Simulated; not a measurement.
# LiSc: one candidate structure

Where does LiSc go from the start given, cinnabar type (P3_221, No. 154)?

Program: an electronic-structure code. Level of theory: DFT PBE, scalar-relativistic, plane waves, PAW. These are calculated values, not measurements.

## 1. The structure to begin with

The structure is trigonal, space group P3_221 (No. 154). The conventional cell has a = 3.648 Å, b = 3.648 Å, c = 8.356 Å, α = 90.00°, β = 90.00°, γ = 120.00°. Li (site symmetry 2) has 2 Sc at 2.08 Å as nearest neighbours. Sc (site symmetry 2) has 2 Li at 2.08 Å as nearest neighbours.

As a file:

```
CELL_PARAMETERS angstrom
3.64757 0.00000 0.00000
-1.82379 3.15889 0.00000
0.00000 0.00000 8.35641
ATOMIC_POSITIONS crystal
Li 0.71980 0.00000 0.66667
Li 0.00000 0.71980 0.33333
Li 0.28020 0.28020 0.00000
Sc 0.48890 0.00000 0.16667
Sc 0.00000 0.48890 0.83333
Sc 0.51110 0.51110 0.50000
```

This is candidate A: cinnabar type (P3_221, No. 154).

## 2. A first look at the start (candidate A)

Contents of input.yaml:

```yaml
crystal:
  lattice:
    - [3.6475719617, 0.0, 0.0]
    - [-1.8237859809, 3.158889981, 0.0]
    - [0.0, 0.0, 8.3564116614]
  atoms:
    - { symbol: Li, position: [0.7198, 0.0, 0.6666666667] }
    - { symbol: Li, position: [0.0, 0.7198, 0.3333333333] }
    - { symbol: Li, position: [0.2802, 0.2802, 0.0] }
    - { symbol: Sc, position: [0.4889, 0.0, 0.1666666667] }
    - { symbol: Sc, position: [0.0, 0.4889, 0.8333333333] }
    - { symbol: Sc, position: [0.5111, 0.5111, 0.5] }
basis:
  ecutwfc: 420
kpoints:
  mp_grid: { grid: [6, 6, 2] }
hamiltonian:
  xc: pbe
scf:
  occupations: { method: gaussian, width: 0.1 }
  lower_state_search: "off"
output:
  forces: true
  stress: true
  eigenvalues: true
```

The run is started by

```console
$ dft run input.yaml --threads 1 --pin off --max-ram 2560MiB --backend cpu --events-out ev --progress --plain --runs-dir out
```

The log of the run, cut to the lines that bear on the results:

```text
Warning: RAYON_NUM_THREADS=1 ignored (pool sized by the plan → 1); use --threads N
[...]
Pseudopotentials: kind: paw
Pseudopotential: Li, paw, valence charge 3, recommended cutoff 420 eV (normal), Li.paw
Pseudopotential: Sc, paw, valence charge 11, recommended cutoff 420 eV (normal), Sc.paw
Functional definition: PBE
[...]
Crystal: 6 atoms, lattice volume = 96.285 Å³
Basis set: ecut = 420 eV, 1851 PW (Γ), exchange–correlation on 50×50×120 points (8 copies of the dense FFT grid, shifted against one another)
Bands: 27, of which v1, the nominal top of the filled ones, is band 21 counted from 1 (20 counted from 0)
Symmetry: 6 space group operations
Space group: P3221 (ITA 154), of the structure as read, at distance tolerance 4.6e-5 Å
[...]
SCF converged after 6 iterations
Free energy (F): -7013.906960 eV
[...]
E sigma→0 (E₀):  -7013.887784 eV
Entropy (-TS):   -0.038351 eV (-6.392 meV/atom)
Fermi energy:    8.589948 eV
[...]
--- Forces (eV/Å), atoms counted from 1 ---
  atom   1  Li    -0.31340057    -0.00000000     0.00000000
  atom   2  Li     0.15670028    -0.27141285     0.00000000
  atom   3  Li     0.15670028     0.27141285    -0.00000000
  atom   4  Sc     2.33443663     0.00000000     0.00000000
  atom   5  Sc    -1.16721831     2.02168142    -0.00000000
  atom   6  Sc    -1.16721831    -2.02168142     0.00000000
[...]
--- Stress (GPa, compression-positive) ---
       12.569123       0.000000       0.000000
        0.000000      12.569123      -0.000000
        0.000000      -0.000000      23.015087
  P = ⅓ Tr σ = 16.0511 GPa (160.511 kbar)
--- Band table (eV; the first three rows and the last of 14) ---
[... band rows left out ...]
[...]
```

Wall time 1.5 s (1 thread of Intel Xeon 6975P-C (Granite Rapids), shared host); peak memory 0.37 GiB.

The probe gives pressure 16.1 GPa, largest force 2.33 eV/Å, gap on this mesh none (metal). Stress or forces are large, so a loose relaxation on a coarse mesh comes first.

(Continued in part 2 of 3.)
